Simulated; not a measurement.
# KScS2: one candidate structure, part 2 of 4

Aim: relax KScS2 from this start, LaMnSi2 type (Cmcm, No. 63), and see where it ends.

DFT PBE, scalar-relativistic, plane waves, PAW. The steps go on from the part before.

### 4 The relaxation

Input file input.yaml:

```yaml
crystal:
  lattice:
    - [2.2529948731, -11.3032215315, 0.0]
    - [2.2529948731, 11.3032215315, 0.0]
    - [0.0, 0.0, 4.3833377168]
  atoms:
    - { symbol: K, position: [0.9229078331, 0.0770921669, 0.25] }
    - { symbol: K, position: [0.0770921669, 0.9229078331, 0.75] }
    - { symbol: Sc, position: [0.2483698384, 0.7516301616, 0.25] }
    - { symbol: Sc, position: [0.7516301616, 0.2483698384, 0.75] }
    - { symbol: S, position: [0.519072933, 0.480927067, 0.25] }
    - { symbol: S, position: [0.480927067, 0.519072933, 0.75] }
    - { symbol: S, position: [0.6972397021, 0.3027602979, 0.25] }
    - { symbol: S, position: [0.3027602979, 0.6972397021, 0.75] }
basis:
  ecutwfc: 420
kpoints:
  mp_grid: { grid: [8, 8, 8] }
hamiltonian:
  xc: pbe
scf:
  occupations: { method: gaussian, width: 0.1 }
output:
  forces: true
  stress: true
  eigenvalues: true
relax:
  adjacent_minimum: "off"
  f_tol: 0.01
  max_steps: 80
  cell: { stress_tol: 0.05 }
```

Command:

```sh
$ dft run input.yaml --threads 1 --pin off --max-ram 2560MiB --backend cpu --events-out ev --progress --plain --runs-dir out
```

What it wrote:

```text
Warning: RAYON_NUM_THREADS=1 ignored (pool sized by the plan → 1); use --threads N
basis.fft_grid_basis auto: the FFT boxes are laid along the combinations [[1, 1, 0], [0, 1, 0], [0, 0, 1]] of the cell's own vectors, 4.506, 11.526 and 4.383 Å long. The dense box has 32×80×30 points. Along the cell's own vectors, as sized, it would have 80×80×30, 2.50 times as many. Of the 8 symmetry operations that the crystal satisfies within crystal.symmetry.tolerance (time reversal apart; of a slab, those that keep its plane) the dense box along the cell's own vectors carries 8, and the one as laid loses 4 of those. basis.fft_grid_basis: typed keeps the cell's own vectors: state it where this run's energies or levels are differenced outside the engine with another run's, or held beside a run that keeps those vectors.
Engine: dft, aarch64-unknown-linux-gnu
Pseudopotentials: kind: paw
Pseudopotential: K, paw, valence charge 9, recommended cutoff 420 eV (normal), K.paw
Pseudopotential: Sc, paw, valence charge 11, recommended cutoff 420 eV (normal), Sc.paw
Pseudopotential: S, paw, valence charge 6, recommended cutoff 420 eV (normal), S.paw
Functional definition: PBE
  parameter kappa = 0.804
  parameter beta = 0.06672455060314922
  exchange = pbe_x(kappa = kappa, mu = beta*pi^2/3)
  correlation = pbe_c(beta = beta)
Crystal: 8 atoms, lattice volume = 223.253 Å³
Basis set: ecut = 420 eV, 4445 PW (Γ), FFT grids on a1+a2, a2, a3, exchange–correlation on 64×160×60 points (8 copies of the dense FFT grid, shifted against one another)
Bands: 40, of which v1, the nominal top of the filled ones, is band 32 counted from 1 (31 counted from 0)
Symmetry: 8 space group operations
Space group: Cmcm (ITA 63), of the structure as read, at distance tolerance 6.1e-5 Å
k-points: 105 of 512
Non-local potential: K, projectors of the file, l = 0: 3, l = 1: 2, l = 2: 2
Non-local potential: Sc, projectors of the file, l = 0: 3, l = 1: 2, l = 2: 3, l = 3: 1
Non-local potential: S, projectors of the file, l = 0: 2, l = 1: 2, l = 2: 2
PAW form: soft (Blöchl's): semilocal exchange-correlation on the pseudo side does not see the compensation charge
PAW one-centre angular grid: K, 110 points (default); XC on 64 Gauss nodes
PAW one-centre angular grid: Sc, 590 points (default); XC on 64 Gauss nodes
PAW one-centre angular grid: S, 110 points (default); XC on 64 Gauss nodes
Initial density: superposition of atomic densities (neutral atoms: chi_scale 0, normalization atom), corrected by the library's trained network
Initial wavefunctions: pseudopotential atomic-orbital guess
Functional: x = pbe(κ = 0.804, μ = 0.2195149727645171), c = pbe(β = 0.06672455060314922)
SCF iter   1: F=—  HF=-10964.266899 eV  |F-HF|=—  |Δ(HF+E_count)|=         —  Δρ=5.91e-3  dr2=4.67e-1  ethr=1.77e-3  ⟨swp⟩=6.2  Hψ=17949  notcnv=0
preconditioner: auto → LDOS  [metal: Δε(μ)=0.056 eV  Ē_g=9.774 eV  σ=0.100 eV  W_gap=0.29  n_scr=48 (ndim 8)  ℏωp=16.5 eV  f_vac=0.066  D(μ)=2.60/eV (n_scr^D=10)  β→1.0]
SCF iter   2: F=—  HF=-10965.890024 eV  |F-HF|=—  |Δ(HF+E_count)|=    1.62e0  Δρ=3.40e-2  dr2=2.63e1  ethr=7.29e-4  ⟨swp⟩=2.9  Hψ=8034  notcnv=0  defer=252  recentre
SCF iter   3: F=—  HF=-10964.233728 eV  |F-HF|=—  |Δ(HF+E_count)|=    1.66e0  Δρ=4.54e-3  dr2=3.48e-1  ethr=7.29e-4  ⟨swp⟩=2.6  Hψ=7971  notcnv=0  defer=53
SCF iter   4: F=—  HF=-10964.213958 eV  |F-HF|=—  |Δ(HF+E_count)|=   1.98e-2  Δρ=3.81e-3  dr2=2.42e-1  ethr=5.44e-4  ⟨swp⟩=1.1  Hψ=5064  notcnv=0  defer=131
SCF iter   5: F=—  HF=-10964.208869 eV  |F-HF|=—  |Δ(HF+E_count)|=   5.09e-3  Δρ=2.18e-3  dr2=2.40e-2  ethr=3.78e-4  ⟨swp⟩=1.0  Hψ=3949  notcnv=0  defer=131
SCF iter   6: F=—  HF=-10964.208809 eV  |F-HF|=—  |Δ(HF+E_count)|=   6.03e-5  Δρ=2.06e-3  dr2=2.15e-2  ethr=3.75e-5  ⟨swp⟩=1.0  Hψ=3950  notcnv=0  defer=131
SCF iter   7: F=—  HF=-10964.206584 eV  |F-HF|=—  |Δ(HF+E_count)|=   2.22e-3  Δρ=8.22e-4  dr2=7.44e-3  ethr=3.36e-5  ⟨swp⟩=1.4  Hψ=3989  notcnv=0  defer=131
SCF iter   8: F=—  HF=-10964.206125 eV  |F-HF|=—  |Δ(HF+E_count)|=   4.60e-4  Δρ=4.91e-4  dr2=3.27e-3  ethr=1.16e-5  ⟨swp⟩=1.0  Hψ=4351  notcnv=0  defer=148
SCF iter   9: F=—  HF=-10964.205893 eV  |F-HF|=—  |Δ(HF+E_count)|=   2.32e-4  Δρ=1.49e-4  dr2=3.60e-4  ethr=5.11e-6  ⟨swp⟩=1.0  Hψ=4161  notcnv=0  defer=156
SCF iter  10: F=—  HF=-10964.205869 eV  |F-HF|=—  |Δ(HF+E_count)|=   2.41e-5  Δρ=2.06e-5  dr2=2.25e-6  ethr=5.63e-7  ⟨swp⟩=1.0  Hψ=4136  notcnv=0  defer=160
SCF iter  11: F=—  HF=-10964.205669 eV  |F-HF|=—  |Δ(HF+E_count)|=   2.00e-4  Δρ=5.82e-6  dr2=6.52e-7  ethr=3.51e-9  ⟨swp⟩=2.0  Hψ=5391  notcnv=0  defer=163
SCF iter  12: F=-10964.205669 eV  HF=-10964.205669 eV  |F-HF|=7.44e-8  |Δ(HF+E_count)|=   1.77e-8  Δρ=2.10e-6  dr2=7.80e-8  ethr=1.56e-10  ⟨swp⟩=8.9  Hψ=15972  notcnv=0
SCF 1 converged in 12 iterations: F = -10964.205669 eV  dr2 = 7.80e-8
relax step   1: F+E_penalty+E_count = -10964.20566900 eV  Δ(F+E_penalty+E_count) = +0.000e0 eV  max|allowed force component| = 1.804e-1 eV/Å  Δτ_max = 0.0000 Å  P = +0.478 GPa  Ω = 223.253 Å³  (12 SCF iters, dr2 threshold 1.00e-7 eV, accepted)
Crystal: 8 atoms, lattice volume = 233.261 Å³
Basis set: ecut = 420 eV, 4563 PW (Γ), FFT grids on a1+a2, a2, a3, exchange–correlation on 64×160×60 points (8 copies of the dense FFT grid, shifted against one another)
Initial density: handed on by an earlier stage of this run
Initial wavefunctions: those handed on with the density
iter 1 solved again at ethr=6.85e-4 eV; its pass at ethr=3.10e-3 eV (dr2=4.38e-1 eV) is discarded
SCF iter   1: F=—  HF=-10964.373268 eV  |F-HF|=—  |Δ(HF+E_count)|=         —  Δρ=5.54e-3  dr2=4.39e-1  ethr=6.85e-4  ⟨swp⟩=1.0  Hψ=23200  notcnv=0
preconditioner: auto → LDOS  [metal: Δε(μ)=0.072 eV  Ē_g=9.884 eV  σ=0.100 eV  W_gap=0.36  n_scr=50 (ndim 8)  ℏωp=16.1 eV  f_vac=0.127  D(μ)=2.47/eV (n_scr^D=4)  β→1.0]
SCF iter   2: F=—  HF=-10965.700715 eV  |F-HF|=—  |Δ(HF+E_count)|=    1.33e0  Δρ=3.22e-2  dr2=2.53e1  ethr=6.85e-4  ⟨swp⟩=3.4  Hψ=11838  notcnv=0  defer=199  recentre
SCF iter   3: F=—  HF=-10964.336735 eV  |F-HF|=—  |Δ(HF+E_count)|=    1.36e0  Δρ=4.08e-3  dr2=3.18e-1  ethr=6.85e-4  ⟨swp⟩=3.1  Hψ=8355  notcnv=0  defer=189
SCF iter   4: F=—  HF=-10964.288179 eV  |F-HF|=—  |Δ(HF+E_count)|=   4.86e-2  Δρ=2.55e-3  dr2=1.66e-1  ethr=4.97e-4  ⟨swp⟩=1.2  Hψ=5066  notcnv=0  defer=176
SCF iter   5: F=—  HF=-10964.267536 eV  |F-HF|=—  |Δ(HF+E_count)|=   2.06e-2  Δρ=1.28e-3  dr2=4.55e-2  ethr=2.59e-4  ⟨swp⟩=1.0  Hψ=3956  notcnv=0  defer=176
SCF iter   6: F=—  HF=-10964.263165 eV  |F-HF|=—  |Δ(HF+E_count)|=   4.37e-3  Δρ=5.50e-4  dr2=4.60e-3  ethr=7.11e-5  ⟨swp⟩=1.3  Hψ=4453  notcnv=0  defer=162
SCF iter   7: F=—  HF=-10964.262936 eV  |F-HF|=—  |Δ(HF+E_count)|=   2.29e-4  Δρ=1.40e-4  dr2=3.35e-4  ethr=7.18e-6  ⟨swp⟩=1.1  Hψ=4604  notcnv=0  defer=193
SCF iter   8: F=—  HF=-10964.262827 eV  |F-HF|=—  |Δ(HF+E_count)|=   1.10e-4  Δρ=1.00e-4  dr2=2.52e-4  ethr=5.24e-7  ⟨swp⟩=1.0  Hψ=3975  notcnv=0  defer=193
SCF iter   9: F=—  HF=-10964.262810 eV  |F-HF|=—  |Δ(HF+E_count)|=   1.67e-5  Δρ=1.17e-5  dr2=1.89e-6  ethr=3.93e-7  ⟨swp⟩=1.0  Hψ=3969  notcnv=0  defer=193
SCF iter  10: F=—  HF=-10964.262810 eV  |F-HF|=—  |Δ(HF+E_count)|=   4.58e-7  Δρ=1.32e-5  dr2=4.38e-6  ethr=1.25e-9  ⟨swp⟩=11.0  Hψ=16523  notcnv=0
SCF iter  11: F=-10964.262810 eV  HF=-10964.262810 eV  |F-HF|=3.89e-8  |Δ(HF+E_count)|=   2.72e-7  Δρ=1.59e-6  dr2=4.65e-8  ethr=1.25e-9  ⟨swp⟩=2.8  Hψ=11552  notcnv=0
SCF 2 converged in 11 iterations: F = -10964.262810 eV  dr2 = 4.65e-8
relax step   2: F+E_penalty+E_count = -10964.26281014 eV  Δ(F+E_penalty+E_count) = -5.714e-2 eV  max|allowed force component| = 9.025e-2 eV/Å  Δτ_max = 0.1027 Å  P = +0.183 GPa  Ω = 233.261 Å³  energy of the carried Pulay correction = -5.165e-4 eV  (11 SCF iters, dr2 threshold 8.00e-7 eV, accepted)
Crystal: 8 atoms, lattice volume = 243.887 Å³
Basis set: ecut = 420 eV, 4787 PW (Γ), FFT grids on a1+a2, a2, a3, exchange–correlation on 64×160×60 points (8 copies of the dense FFT grid, shifted against one another)
iter 1 solved again at ethr=2.87e-4 eV; its pass at ethr=3.10e-3 eV (dr2=1.84e-1 eV) is discarded
SCF iter   1: F=—  HF=-10964.305104 eV  |F-HF|=—  |Δ(HF+E_count)|=         —  Δρ=4.58e-3  dr2=1.85e-1  ethr=2.87e-4  ⟨swp⟩=1.0  Hψ=23577  notcnv=0
preconditioner: auto → LDOS  [metal: Δε(μ)=0.020 eV  Ē_g=9.753 eV  σ=0.100 eV  W_gap=0.11  n_scr=50 (ndim 8)  ℏωp=15.8 eV  f_vac=0.171  D(μ)=2.63/eV (n_scr^D=6)  β→1.0]
SCF iter   2: F=—  HF=-10964.646813 eV  |F-HF|=—  |Δ(HF+E_count)|=   3.42e-1  Δρ=1.71e-2  dr2=7.46e0  ethr=2.87e-4  ⟨swp⟩=2.5  Hψ=11148  notcnv=0  defer=143  recentre
SCF iter   3: F=—  HF=-10964.287708 eV  |F-HF|=—  |Δ(HF+E_count)|=   3.59e-1  Δρ=3.21e-3  dr2=1.25e-1  ethr=2.87e-4  ⟨swp⟩=2.4  Hψ=7994  notcnv=0  defer=168
SCF iter   4: F=—  HF=-10964.268299 eV  |F-HF|=—  |Δ(HF+E_count)|=   1.94e-2  Δρ=1.29e-3  dr2=4.00e-2  ethr=1.95e-4  ⟨swp⟩=1.1  Hψ=5058  notcnv=0  defer=139
SCF iter   5: F=—  HF=-10964.264236 eV  |F-HF|=—  |Δ(HF+E_count)|=   4.06e-3  Δρ=5.44e-4  dr2=8.32e-3  ethr=6.26e-5  ⟨swp⟩=1.0  Hψ=3963  notcnv=0  defer=139
SCF iter   6: F=—  HF=-10964.263285 eV  |F-HF|=—  |Δ(HF+E_count)|=   9.51e-4  Δρ=9.79e-5  dr2=1.33e-4  ethr=1.30e-5  ⟨swp⟩=1.6  Hψ=4048  notcnv=0  defer=139
SCF iter   7: F=—  HF=-10964.262968 eV  |F-HF|=—  |Δ(HF+E_count)|=   3.16e-4  Δρ=7.46e-5  dr2=1.20e-4  ethr=2.07e-7  ⟨swp⟩=2.0  Hψ=5191  notcnv=0  defer=151
SCF iter   8: F=—  HF=-10964.262954 eV  |F-HF|=—  |Δ(HF+E_count)|=   1.43e-5  Δρ=1.32e-5  dr2=2.96e-6  ethr=1.88e-7  ⟨swp⟩=1.4  Hψ=4013  notcnv=0  defer=151
SCF iter   9: F=-10964.262953 eV  HF=-10964.262954 eV  |F-HF|=7.25e-7  |Δ(HF+E_count)|=   2.24e-8  Δρ=7.07e-6  dr2=7.77e-7  ethr=1.25e-9  ⟨swp⟩=10.7  Hψ=16868  notcnv=0
SCF 3 converged in 9 iterations: F = -10964.262953 eV  dr2 = 7.77e-7
relax step   3: F+E_penalty+E_count = -10964.26295318 eV  Δ(F+E_penalty+E_count) = -1.430e-4 eV  max|allowed force component| = 4.043e-1 eV/Å  Δτ_max = 0.0751 Å  P = +0.042 GPa  Ω = 243.887 Å³  energy of the carried Pulay correction = -1.041e-3 eV  (9 SCF iters, dr2 threshold 8.00e-7 eV, accepted)
[... 10 lines left out ...]
relax step   4: F+E_penalty+E_count = -10964.27970181 eV  Δ(F+E_penalty+E_count) = -1.675e-2 eV  max|allowed force component| = 2.400e-2 eV/Å  Δτ_max = 0.0341 Å  P = -0.009 GPa  Ω = 241.914 Å³  energy of the carried Pulay correction = -9.452e-4 eV  (5 SCF iters, dr2 threshold 8.00e-7 eV, accepted)
[... 11 lines left out ...]
relax step   5: F+E_penalty+E_count = -10964.28055998 eV  Δ(F+E_penalty+E_count) = -8.582e-4 eV  max|allowed force component| = 3.626e-3 eV/Å  Δτ_max = 0.0089 Å  P = +0.014 GPa  Ω = 242.832 Å³  energy of the carried Pulay correction = -9.898e-4 eV  (6 SCF iters, dr2 threshold 3.60e-8 eV, accepted)
[... 13 lines left out ...]
relax step   6: F+E_penalty+E_count = -10964.28079921 eV  Δ(F+E_penalty+E_count) = -2.392e-4 eV  max|allowed force component| = 3.446e-3 eV/Å  Δτ_max = 0.0063 Å  P = +0.013 GPa  Ω = 244.107 Å³  energy of the carried Pulay correction = -1.051e-3 eV  (7 SCF iters, dr2 threshold 8.62e-9 eV, accepted)
Basis set: ecut = 420 eV, 4801 PW (Γ), FFT grids on a1+a2, a2, a3, exchange–correlation on 64×180×64 points (8 copies of the dense FFT grid, shifted against one another)
Initial wavefunctions: pseudopotential atomic-orbital guess (no wavefunctions were taken with the density)
iter 1 solved again at ethr=2.61e-8 eV; its pass at ethr=3.10e-3 eV (dr2=1.67e-5 eV) is discarded
SCF iter   1: F=—  HF=-10964.281734 eV  |F-HF|=—  |Δ(HF+E_count)|=         —  Δρ=7.36e-5  dr2=1.72e-6  ethr=2.61e-8  ⟨swp⟩=3.9  Hψ=30400  notcnv=0
preconditioner: auto → LDOS  [metal: Δε(μ)=0.043 eV  Ē_g=9.563 eV  σ=0.100 eV  W_gap=0.24  n_scr=50 (ndim 8)  ℏωp=15.8 eV  f_vac=0.167  D(μ)=3.27/eV (n_scr^D=14)  β→1.0]
SCF iter   2: F=—  HF=-10964.281976 eV  |F-HF|=—  |Δ(HF+E_count)|=   2.42e-4  Δρ=1.20e-5  dr2=2.90e-7  ethr=2.69e-9  ⟨swp⟩=2.0  Hψ=7534  notcnv=0
SCF iter   3: F=—  HF=-10964.281976 eV  |F-HF|=—  |Δ(HF+E_count)|=   8.84e-8  Δρ=2.90e-6  dr2=1.47e-8  ethr=4.52e-10  ⟨swp⟩=2.0  Hψ=7511  notcnv=0
SCF iter   4: F=—  HF=-10964.281976 eV  |F-HF|=—  |Δ(HF+E_count)|=  5.58e-10  Δρ=5.07e-7  dr2=6.87e-10  ethr=2.30e-11  ⟨swp⟩=2.0  Hψ=7536  notcnv=0
SCF iter   5: F=-10964.281976 eV  HF=-10964.281976 eV  |F-HF|=9.09e-12  |Δ(HF+E_count)|=  1.82e-12  Δρ=1.29e-7  dr2=6.94e-11  ethr=1.00e-12  ⟨swp⟩=6.4  Hψ=15499  notcnv=0
SCF 7 converged in 5 iterations: F = -10964.281976 eV  dr2 = 6.94e-11
relax step   7: F+E_penalty+E_count = -10964.28197611 eV  Δ(F+E_penalty+E_count) = -1.177e-3 eV  max|allowed force component| = 3.445e-3 eV/Å  Δτ_max = 0.0000 Å  P = +0.014 GPa  Ω = 244.107 Å³  stress off target by 1.86e-2 GPa  SCF on the basis re-selected at this cell (its energy is not comparable with the rows above)  (5 SCF iters)
basis re-selected at this cell: Δ(F+E_penalty+E_count) = -1.177e-3 eV, ΔP = +0.001 GPa vs the last step (what re-selecting the basis moved, of the pressure what is left beyond the Pulay correction that the steps carried, after the strain that the cell walked since its last selection, with what the two solves' SCF thresholds leave and, on support functions, any second-order correction that the steps lacked; it is no measure of the basis error at this ecutwfc). The dense FFT grid was sized anew with the basis: this SCF ran on 32×90×32 points, the steps before it on 32×80×30, so part of this shift can come from that change (see relax.cell in the input reference). This SCF's stress stands 1.86e-2 GPa from its target on what of the cell is left free (relax.cell.stress_tol is 5.00e-2 GPa) and its largest allowed force component is 3.44e-3 eV/Å (relax.f_tol is 1.00e-2 eV/Å): within both
SCF converged after 5 iterations
Free energy (F): -10964.281976 eV
Harris-Foulkes:  -10964.281976 eV  (|F-HF|=9.09e-12)
Internal energy: -10964.265630 eV  (E = F + TS)
E sigma→0 (E₀):  -10964.273803 eV
Entropy (-TS):   -0.016346 eV (-2.043 meV/atom)
Fermi energy:    5.015809 eV
--- Per-component energies (eV) ---
  E_band       = -694.239740
  E_kinetic    = 1463.596869
  E_local      = -5003.598156  (includes V_loc(G=0)·N_el)
  E_nonlocal   = 306.339371
  E_hartree    = 1896.208291
  E_xc         = -870.466868
  E_vxc        = -941.780883  (∫ρ·V_xc dr)
  E_paw        = -5876.748515  (= ΣΔE_a)
  E_vpaw       = -311.213026  (= ΣTr[D̂ρ^β])
  E_aug_tail   = 0.000021  (compensation charges beyond the density's cutoff)
  E_ewald      = -2879.596643
  E_smearing   = -0.016346  (= −TS)
  E_closure    = -0.000000  (closes the sum)
  Σ components = -10964.281976   (vs F -10964.281976, Δ=0.00e0)
--- Forces (eV/Å), atoms counted from 1 ---
  atom   1  K      0.00000000    -0.00006422    -0.00000000
  atom   2  K     -0.00000000     0.00006422     0.00000000
  atom   3  Sc     0.00000000     0.00344477     0.00000000
  atom   4  Sc    -0.00000000    -0.00344477    -0.00000000
  atom   5  S     -0.00000000    -0.00331033    -0.00000000
  atom   6  S      0.00000000     0.00331033     0.00000000
  atom   7  S      0.00000000     0.00152938     0.00000000
  atom   8  S     -0.00000000    -0.00152938    -0.00000000
  max |Σ_I F_I| component: 1.08e-19 eV/Å
--- Stress (GPa, compression-positive) ---
        0.006409      -0.000000       0.000000
       -0.000000       0.018578       0.000000
        0.000000       0.000000       0.016571
  P = ⅓ Tr σ = 0.0139 GPa (0.139 kbar)
--- Band table (eV; the first three rows and the last of 105) ---
  k-point 0: bands = ["-44.8511", "-44.7932", "-25.6334", "-25.6225", "-23.7343", "-23.6550", "-23.5679", "-23.5677", "-23.3089", "-23.3086", "-9.5805", "-9.1292", "-9.1277", "-9.1132", "-9.0838", "-9.0791", "-9.0303", "-8.5587", "-8.5010", "-4.6054", "-0.5395", "0.3279", "0.3993", "0.6764", "0.6771", "0.7910", "0.7922", "1.9974", "2.0179", "3.9207", "4.1372", "5.1274", "5.2844", "6.4576", "6.8754", "7.2181", "7.3491", "7.3525", "7.4608", "7.7359"]
  k-point 1: bands = ["-44.8489", "-44.7954", "-25.6327", "-25.6225", "-23.7311", "-23.6577", "-23.5607", "-23.5581", "-23.3220", "-23.3186", "-9.5488", "-9.1601", "-9.1129", "-9.1108", "-9.0949", "-9.0793", "-8.9840", "-8.5502", "-8.4329", "-4.9496", "-0.2541", "0.2220", "0.4633", "0.6732", "0.7083", "0.7555", "0.7812", "2.0706", "2.3320", "3.7446", "4.2324", "4.9010", "5.4526", "6.3088", "6.6374", "7.0496", "7.1242", "7.1993", "7.4637", "7.9236"]
  k-point 2: bands = ["-44.8425", "-44.8015", "-25.6306", "-25.6229", "-23.7221", "-23.6656", "-23.5399", "-23.5304", "-23.3578", "-23.3470", "-9.4726", "-9.2061", "-9.1131", "-9.1101", "-9.1044", "-9.0803", "-8.8691", "-8.5369", "-8.2161", "-5.7031", "0.0282", "0.2674", "0.4381", "0.6685", "0.7542", "0.7548", "0.9180", "2.2893", "3.2220", "3.2674", "4.3614", "4.5108", "5.7971", "5.8273", "6.5124", "6.5855", "6.7695", "7.0206", "7.4390", "7.8740"]
  k-point 104: bands = ["-44.8218", "-44.8218", "-25.6255", "-25.6255", "-23.6929", "-23.6929", "-23.4595", "-23.4595", "-23.4392", "-23.4392", "-9.3198", "-9.3198", "-9.1232", "-9.1232", "-9.0885", "-9.0885", "-8.6114", "-8.6114", "-7.2520", "-7.2520", "-0.0778", "-0.0778", "0.6901", "0.6901", "1.0752", "1.0752", "1.7637", "1.7637", "3.1380", "3.1380", "5.3645", "5.3645", "5.5218", "5.5218", "6.2153", "6.2153", "6.4067", "6.4067", "7.6272", "7.6272"]
--- Relaxed structure (6 steps of the walk, 6 accepted, 1 SCFs on fresh bases) ---
  F+E_penalty+E_count = -10964.28197611 eV   max|allowed force component| = 3.445e-3 eV/Å   (the final SCF, on the basis selected at the relaxed cell)
  cell:  # Å, volume = 244.1074 Å³
    - [2.256843217911506, -11.99024941271205, 0.0]
    - [2.256843217911506, 11.99024941271205, 0.0]
    - [0.0, 0.0, 4.510465445474865]
  atoms:
    - { symbol: K, position: [0.9307687397910908, 0.06923126020890924, 0.25000000000000006] }
    - { symbol: K, position: [0.06923126020890924, 0.9307687397910908, 0.75] }
    - { symbol: Sc, position: [0.24994108824739802, 0.750058911752602, 0.25000000000000006] }
    - { symbol: Sc, position: [0.750058911752602, 0.24994108824739802, 0.75] }
    - { symbol: S, position: [0.5165953863551879, 0.48340461364481213, 0.25000000000000006] }
    - { symbol: S, position: [0.48340461364481213, 0.5165953863551879, 0.75] }
    - { symbol: S, position: [0.7029525953180406, 0.29704740468195945, 0.25000000000000006] }
    - { symbol: S, position: [0.29704740468195945, 0.7029525953180406, 0.75] }
```

It took 7 min on 1 thread of Arm Neoverse V1, shared host; peak memory 0.95 GiB.

Relaxation path:

| step | E - E(step 1) (eV/cell) | largest force component (eV/Å) | pressure (GPa) | volume (Å³) |
| --- | --- | --- | --- | --- |
| 1 | 0.0000 | 0.1804 | 0.48 | 223.25 |
| 2 | -0.0571 | 0.0902 | 0.18 | 233.26 |
| 3 | -0.0573 | 0.4043 | 0.04 | 243.89 |
| 4 | -0.0740 | 0.0240 | -0.01 | 241.91 |
| 5 | -0.0749 | 0.0036 | 0.01 | 242.83 |
| 6 | -0.0751 | 0.0034 | 0.01 | 244.11 |
| 7 | -0.0763 | 0.0034 | 0.01 | 244.11 |

Step 1 is the start. Step 7 repeats the geometry before it on a plane-wave basis chosen anew for that cell, so its energy need not be comparable with the rows above.

Lengths and angles in the start's conventional setting:

|  | before | after | change |
| --- | --- | --- | --- |
| a (Å) | 4.506 | 4.514 | +0.2 % |
| b (Å) | 22.606 | 23.980 | +6.1 % |
| c (Å) | 4.383 | 4.510 | +2.9 % |
| volume (Å³/atom) | 27.91 | 30.51 | +9.3 % |
| shortest distance (Å) | 2.355 | 2.392 | +1.5 % |
| space group (0.01 Å) | Cmcm | Cmcm | same |

Forces and stress were held to the start's 8 operations: a distortion of lower symmetry was not tested.

(Continued in part 3 of 4.)
